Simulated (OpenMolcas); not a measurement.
# Pd⁵⁺ among point charges: CASSCF and CASPT2 levels and susceptibility, part 2 of 2

How does a field of 6 point charges split the states of Pd⁵⁺, and what χT follows?

OpenMolcas 26.06; ANO-RCC-VTZP, DKH2, active space 5 electrons in 5 orbitals (4d), orbitals: per spin and parity. Surroundings: 6 point charges of -1 e arranged as a trigonal prism (D3h), 1.85 Å from the ion, with a polar angle of 58.4° against the regular 49.1°. The steps go on from the part before.

### 7 CASPT2: IPEA 0.25, imaginary shift 0.1 (closed shells correlated: 4s 4p)

a.inp reads:

```
>>> COPY JOB001 $Project.JobIph
&CASPT2
Multistate=1 1
Frozen=14
IPEA=0.25
Imaginary=0.1
MaxIter=60
WThr=0.0 0.3 0.05
PrWF=0.5
NoMix
>>> COPY JOB002 $Project.JobIph
&CASPT2
Multistate=24 1 2 3 4 5 6 7 8 9 10 11 12 13 14 15 16 17 18 19 20 21 22
23 24
NoMult
Frozen=14
IPEA=0.25
Imaginary=0.1
MaxIter=60
WThr=0.0 0.3 0.05
PrWF=0.5
NoMix
>>> COPY JOB003 $Project.JobIph
&CASPT2
Multistate=75 1 2 3 4 5 6 7 8 9 10 11 12 13 14 15 16 17 18 19 20 21 22
23 24 25 26 27 28 29 30 31 32 33 34 35 36 37 38 39 40 41 42 43 44 45 46
47 48 49 50 51 52 53 54 55 56 57 58 59 60 61 62 63 64 65 66 67 68 69 70
71 72 73 74 75
NoMult
Frozen=14
IPEA=0.25
Imaginary=0.1
MaxIter=60
WThr=0.0 0.3 0.05
PrWF=0.5
NoMix
```

Started as:

```console
$ OMP_NUM_THREADS=1 MOLCAS_MEM=1689 MOLCAS_PROJECT=a pymolcas a.inp > a.log
```

The log of the run:

```text
Orbital specifications:
      -----------------------

      Symmetry species                           1
                                                 a
      Frozen orbitals                           14
      Inactive orbitals                          4
      Active orbitals                            5
      Secondary orbitals                        45
      Deleted orbitals                           0
      Number of basis functions                 68
Type of calculation                        SS-CASPT2
      Fock operator                              state-specific
      IPEA shift                                 0.25
      Real shift                                 0.00
      Imaginary shift                            0.10
      The input orbitals will be transformed to quasi-canonical
Reference energy:       -5044.5233197894
      E2 (Non-variational):      -0.3563699273
      Shift correction:          -0.0000821623
      E2 (Variational):          -0.3564520896
      Total energy:           -5044.8797718790
      Residual norm:              0.0000000975
      Reference weight:           0.95159
      Contributions to the CASPT2 correlation energy
      Active & Virtual Only:         -0.0660218347
      One Inactive Excited:          -0.1880322860
      Two Inactive Excited:          -0.1023158065
::    CASPT2 Root  1     Total energy:  -5044.87977188
Orbital specifications:
      -----------------------

      Symmetry species                           1
                                                 a
      Frozen orbitals                           14
      Inactive orbitals                          4
      Active orbitals                            5
      Secondary orbitals                        45
      Deleted orbitals                           0
      Number of basis functions                 68
Type of calculation                        SS-CASPT2
      Fock operator                              state-specific
      IPEA shift                                 0.25
      Real shift                                 0.00
      Imaginary shift                            0.10
      The input orbitals will be transformed to quasi-canonical
Reference energy:       -5044.3763186087
      E2 (Non-variational):      -0.3711100778
      Shift correction:          -0.0000892862
      E2 (Variational):          -0.3711993639
      Total energy:           -5044.7475179727
      Residual norm:              0.0000000356
      Reference weight:           0.94897
      Contributions to the CASPT2 correlation energy
      Active & Virtual Only:         -0.0733375943
      One Inactive Excited:          -0.1952642387
      Two Inactive Excited:          -0.1025082448
Reference energy:       -5044.3763186006
      E2 (Non-variational):      -0.3711102058
      Shift correction:          -0.0000892874
      E2 (Variational):          -0.3711994932
      Total energy:           -5044.7475180938
      Residual norm:              0.0000000356
      Reference weight:           0.94897
      Contributions to the CASPT2 correlation energy
      Active & Virtual Only:         -0.0733375953
      One Inactive Excited:          -0.1952643690
      Two Inactive Excited:          -0.1025082415
::    CASPT2 Root  1     Total energy:  -5044.74751797
::    CASPT2 Root  2     Total energy:  -5044.74751809
::    CASPT2 Root  3     Total energy:  -5044.74712123
::    CASPT2 Root  4     Total energy:  -5044.74710079
::    CASPT2 Root  5     Total energy:  -5044.74685964
::    CASPT2 Root  6     Total energy:  -5044.74679852
::    CASPT2 Root  7     Total energy:  -5044.74578189
::    CASPT2 Root  8     Total energy:  -5044.74607153
::    CASPT2 Root  9     Total energy:  -5044.74602490
::    CASPT2 Root 10     Total energy:  -5044.72412161
::    CASPT2 Root 11     Total energy:  -5044.72412164
::    CASPT2 Root 12     Total energy:  -5044.72503131
::    CASPT2 Root 13     Total energy:  -5044.72248281
::    CASPT2 Root 14     Total energy:  -5044.72240963
::    CASPT2 Root 15     Total energy:  -5044.72077285
::    CASPT2 Root 16     Total energy:  -5044.71569644
::    CASPT2 Root 17     Total energy:  -5044.71569634
::    CASPT2 Root 18     Total energy:  -5044.66062032
::    CASPT2 Root 19     Total energy:  -5044.66037823
::    CASPT2 Root 20     Total energy:  -5044.66035622
::    CASPT2 Root 21     Total energy:  -5044.65983841
::    CASPT2 Root 22     Total energy:  -5044.65983830
::    CASPT2 Root 23     Total energy:  -5044.65721976
::    CASPT2 Root 24     Total energy:  -5044.65732165
Orbital specifications:
      -----------------------

      Symmetry species                           1
                                                 a
      Frozen orbitals                           14
      Inactive orbitals                          4
      Active orbitals                            5
      Secondary orbitals                        45
      Deleted orbitals                           0
      Number of basis functions                 68
Type of calculation                        SS-CASPT2
      Fock operator                              state-specific
      IPEA shift                                 0.25
      Real shift                                 0.00
      Imaginary shift                            0.10
      The input orbitals will be transformed to quasi-canonical
Reference energy:       -5044.3111525785
      E2 (Non-variational):      -0.3746998050
      Shift correction:          -0.0000895344
      E2 (Variational):          -0.3747893393
      Total energy:           -5044.6859419178
      Residual norm:              0.0000008225
      Reference weight:           0.94840
      Contributions to the CASPT2 correlation energy
      Active & Virtual Only:         -0.0700437660
      One Inactive Excited:          -0.2082456062
      Two Inactive Excited:          -0.0964104327
Reference energy:       -5044.3111525785
      E2 (Non-variational):      -0.3746997328
      Shift correction:          -0.0000895339
      E2 (Variational):          -0.3747892667
      Total energy:           -5044.6859418452
      Residual norm:              0.0000008225
      Reference weight:           0.94840
      Contributions to the CASPT2 correlation energy
      Active & Virtual Only:         -0.0700437000
      One Inactive Excited:          -0.2082455998
      Two Inactive Excited:          -0.0964104330
::    CASPT2 Root  1     Total energy:  -5044.68594192
::    CASPT2 Root  2     Total energy:  -5044.68594185
::    CASPT2 Root  3     Total energy:  -5044.68395879
::    CASPT2 Root  4     Total energy:  -5044.68388136
::    CASPT2 Root  5     Total energy:  -5044.68361198
::    CASPT2 Root  6     Total energy:  -5044.68359680
::    CASPT2 Root  7     Total energy:  -5044.68388795
::    CASPT2 Root  8     Total energy:  -5044.68389284
::    CASPT2 Root  9     Total energy:  -5044.68374110
::    CASPT2 Root 10     Total energy:  -5044.68370444
::    CASPT2 Root 11     Total energy:  -5044.68262800
::    CASPT2 Root 12     Total energy:  -5044.68518089
::    CASPT2 Root 13     Total energy:  -5044.68506521
::    CASPT2 Root 14     Total energy:  -5044.66585158
::    CASPT2 Root 15     Total energy:  -5044.66585146
::    CASPT2 Root 16     Total energy:  -5044.66397030
::    CASPT2 Root 17     Total energy:  -5044.66397265
::    CASPT2 Root 18     Total energy:  -5044.66406379
::    CASPT2 Root 19     Total energy:  -5044.65672596
::    CASPT2 Root 20     Total energy:  -5044.65755458
::    CASPT2 Root 21     Total energy:  -5044.65756059
::    CASPT2 Root 22     Total energy:  -5044.65639349
::    CASPT2 Root 23     Total energy:  -5044.65637112
::    CASPT2 Root 24     Total energy:  -5044.65183630
::    CASPT2 Root 25     Total energy:  -5044.65183481
::    CASPT2 Root 26     Total energy:  -5044.64736583
::    CASPT2 Root 27     Total energy:  -5044.64736783
::    CASPT2 Root 28     Total energy:  -5044.64356975
::    CASPT2 Root 29     Total energy:  -5044.64354242
::    CASPT2 Root 30     Total energy:  -5044.64266809
```

This run: 28 s of run time, 1 thread of Arm Neoverse V1, shared host.

SS-CASPT2: lowest energy less the reference's lowest, -0.3565 hartree; reference weights 0.940 to 0.952.

States without spin-orbit coupling:

| state | degeneracy | E (cm-1) | free-ion L (%) |
| --- | --- | --- | --- |
| 6A1 | 1 | 0 | S (100) |
| 4E | 2 | 29026 | G (92) |
| 4E | 2 | 29116 | G (99) |
| 4E | 2 | 29178 | G (100) |
| 4A1 | 1 | 29344 | G (100) |
| 4A2 | 1 | 29354 | G (100) |
| 4A1 | 1 | 29407 | G (100) |
| 4A2 | 1 | 33962 | P (100) |
| 4E | 2 | 34161 | P (71) |
| 4E | 2 | 34529 | D (97) |
| 4A1 | 1 | 34896 | D (100) |
| 4E | 2 | 36010 | D (78) |
| 2E | 2 | 42541 | I (95) |
| doublet | 2 | 42720 | I (100) |
| 2E | 2 | 42985 | I (97) |
| 2E | 2 | 42991 | I (98) |
| 2E | 2 | 43028 | I (99) |
| 2A2 | 1 | 43052 | I (97) |
| 2A1 | 1 | 43055 | I (97) |
| 2A1 | 1 | 43268 | I (100) |
| 2E | 2 | 46950 | D (65) |
| 2A1 | 1 | 47342 | D (100) |
| 2E | 2 | 47363 | D (91) |
| 4A2 | 1 | 48098 | F (100) |

With spin-orbit coupling:

```csv
E (cm-1),Degeneracy,Label,2S+1,g
0,2,E1/2,6,2.00 5.99 5.99
2,2,E3/2,6,0.00 0.00 5.99
7,2,E1/2,6,0.00 0.00 9.98
27980,2,E1/2,4,0.16 1.67 1.67
28570,2,E1/2,4,0.00 0.00 3.04
28710,2,E3/2,4,0.00 0.00 1.91
28710,2,E1/2,4,2.38 3.73 3.73
28820,2,E3/2,4,0.00 0.00 2.97
29050,2,E1/2,4,0.15 3.81 3.81
29120,2,E3/2,4,0.00 0.00 1.64
29150,2,E1/2,4,0.55 0.55 6.22
29160,2,E1/2,4,0.46 0.46 5.83
29220,2,E1/2,4,0.03 0.03 5.71
29260,2,E1/2,4,0.00 0.00 13.95
29280,2,E3/2,4,0.00 0.00 10.42
29310,2,E1/2,4,0.03 0.03 8.55
29380,2,E1/2,4,0.03 0.03 5.41
29400,2,E1/2,4,1.99 5.41 5.41
29520,2,E3/2,4,0.00 0.00 5.64
29600,2,E3/2,4,0.00 0.00 11.54
29650,2,E1/2,4,0.07 0.07 9.11
31230,2,E1/2,4,1.90 4.07 4.07
31230,2,E3/2,4,0.00 0.00 4.69
32010,2,E1/2,4,1.17 3.00 3.00
```

Powder χT (cm³ K/mol): 3.91 at 2 K, 4.24 at 5 K, 4.32 at 10 K, 4.35 at 20 K, 4.35 at 50 K, 4.36 at 100 K, 4.36 at 150 K, 4.36 at 200 K, 4.36 at 250 K, 4.36 at 300 K.

### 8 The methods side by side

A. CASSCF
B. SS-CASPT2, IPEA 0.25, imaginary shift 0.1 (closed shells correlated: 4s 4p)

| method | ground state | first gap with spin-orbit (cm-1) | χT at 300 K |
| --- | --- | --- | --- |
| A | 6A1 | 1.5 | 4.36 |
| B | 6A1 | 2.3 | 4.36 |

### 9 Summary of results

The summary covers parts 1 to 2.

| quantity | value |
| --- | --- |
| method | SS-CASPT2, IPEA 0.25, imaginary shift 0.1 (closed shells correlated: 4s 4p) |
| spin-free ground state | 6A1, 1-fold in its orbital part |
| lowest level | 2-fold E1/2, g = 2.00, 5.99, 5.99 |
| next level | 2.3 cm⁻¹ |
| χT at 300 K | 4.36 cm³ K/mol |
| effective moment at 300 K | 5.90 μB |

Cost by method:

| method | time of its own steps | time with the reference |
| --- | --- | --- |
| A. CASSCF | 30 s | 30 s |
| B. SS-CASPT2, IPEA 0.25, imaginary shift 0.1, +4s 4p | 28 s | 59 s |

Times are of one thread on a shared host.

In words: The spin-free ground state (6A1) comes to 100 % from free-ion S terms and keeps the highest spin of the shell. χT at 300 K is 4.36, against 4.39 cm³ K/mol for the spin alone, as a half-filled shell (L = 0) has no orbital moment. An active space of the d shell alone favours high spin; real ions in strong fields can be low spin. CASPT2 does not keep the components of a term degenerate, and the means are used. The field of point charges can differ much from that of real complexes. With metal d orbitals alone active, the gaps between spin states are rough; where two lie within a few thousand cm-1, their order is open. This is an electrostatic model: the charges have no orbitals.
